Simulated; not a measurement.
**CaCu3C2: a trial structure relaxed**

The task: take a trial cell of CaCu3C2 to zero force and stress.

Program: an electronic-structure code. Level of theory: DFT PBE, scalar-relativistic, plane waves, PAW. These are calculated values, not measurements.

## Step 1: The structure to begin with

It takes space group P6/mmm (No. 191, hexagonal). The conventional cell has a = 4.273 Å, b = 4.273 Å, c = 5.631 Å, α = 90.00°, β = 90.00°, γ = 120.00°. Ca (site symmetry 6/mmm) is surrounded by 6 C at 2.47 Å. Around Cu (site symmetry mmm) lie 4 Cu at 2.14 Å. C (site symmetry -6m2) has 3 Ca at 2.47 Å and 3 C at 2.47 Å as nearest neighbours.

Coordinates:

```cif
data_structure
_symmetry_space_group_name_H-M 'P 1'
_symmetry_Int_Tables_number 1
_cell_length_a 4.2731
_cell_length_b 4.2731
_cell_length_c 5.6309
_cell_angle_alpha 90.000
_cell_angle_beta 90.000
_cell_angle_gamma 120.000
_cell_volume 89.04
loop_
_atom_site_label
_atom_site_type_symbol
_atom_site_fract_x
_atom_site_fract_y
_atom_site_fract_z
_atom_site_occupancy
Ca1 Ca 0.00000 0.00000 0.50000 1
Cu1 Cu 0.50000 0.00000 0.00000 1
Cu2 Cu 0.00000 0.50000 0.00000 1
Cu3 Cu 0.50000 0.50000 0.00000 1
C1 C 0.33333 0.66667 0.50000 1
C2 C 0.66667 0.33333 0.50000 1
```

The cell is invented: random cell by space group and Wyckoff sites (P6/mmm, No. 191). The dimensions are guesses.

## Step 2: A first look at the guess

Input file input.yaml:

```yaml
crystal:
  lattice:
    - [4.27309993, 0.0, 0.0]
    - [-2.13654996, 3.70061309, 0.0]
    - [0.0, 0.0, 5.63090834]
  atoms:
    - { symbol: Ca, position: [0.0, 0.0, 0.5] }
    - { symbol: Cu, position: [0.5, 0.0, 0.0] }
    - { symbol: Cu, position: [0.0, 0.5, 0.0] }
    - { symbol: Cu, position: [0.5, 0.5, 0.0] }
    - { symbol: C, position: [0.33333333, 0.66666667, 0.5] }
    - { symbol: C, position: [0.66666667, 0.33333333, 0.5] }
basis:
  ecutwfc: 420
kpoints:
  mp_grid: { grid: [6, 6, 4] }
hamiltonian:
  xc: pbe
scf:
  occupations: { method: gaussian, width: 0.1 }
  lower_state_search: "off"
output:
  forces: true
  stress: true
  eigenvalues: true
```

Command:

```
dft run input.yaml --threads 1 --pin off --max-ram 2560MiB --backend cpu --events-out ev --progress --plain --runs-dir out
```

The log of the run (excerpt; [...] marks lines left out):

```text
Warning: RAYON_NUM_THREADS=1 ignored (pool sized by the plan → 1); use --threads N
[...]
Pseudopotentials: kind: paw
Pseudopotential: Ca, paw, valence charge 10, recommended cutoff 420 eV (normal), Ca.paw
Pseudopotential: Cu, paw, valence charge 19, recommended cutoff 420 eV (normal), Cu.paw
Pseudopotential: C, paw, valence charge 4, recommended cutoff 420 eV (normal), C.paw
Functional definition: PBE
[...]
Crystal: 6 atoms, lattice volume = 89.042 Å³
Basis set: ecut = 420 eV, 1741 PW (Γ), exchange–correlation on 60×60×80 points (8 copies of the dense FFT grid, shifted against one another)
Bands: 45, of which v1, the nominal top of the filled ones, is band 38 counted from 1 (37 counted from 0)
Symmetry: 24 space group operations
[...]
SCF converged after 8 iterations
Free energy (F): -22183.444352 eV
[...]
E sigma→0 (E₀):  -22183.434746 eV
Entropy (-TS):   -0.019212 eV (-3.202 meV/atom)
Fermi energy:    9.578028 eV
[...]
--- Forces (eV/Å), atoms counted from 1 ---
  atom   1  Ca     0.00000000     0.00000000     0.00000000
  atom   2  Cu     0.00000000     0.00000000     0.00000000
  atom   3  Cu     0.00000000    -0.00000000     0.00000000
  atom   4  Cu     0.00000000     0.00000000     0.00000000
  atom   5  C     -0.00000000    -0.00000000     0.00000000
  atom   6  C      0.00000000     0.00000000     0.00000000
[...]
--- Stress (GPa, compression-positive) ---
       23.468810       0.000000       0.000000
        0.000000      23.468810       0.000000
        0.000000       0.000000     -11.220601
  P = ⅓ Tr σ = 11.9057 GPa (119.057 kbar)
--- Band table (eV; the first three rows and the last of 21) ---
[...]
```

Run time: 4.9 s. Hardware: 1 thread of Arm Neoverse V1, shared host; peak memory 0.37 GiB.

The probe gives pressure 11.9 GPa, largest force 0.00 eV/Å, gap on this mesh none (metal). A guess like this is first relaxed loosely on the coarse mesh.

[end of part 1 of 4]
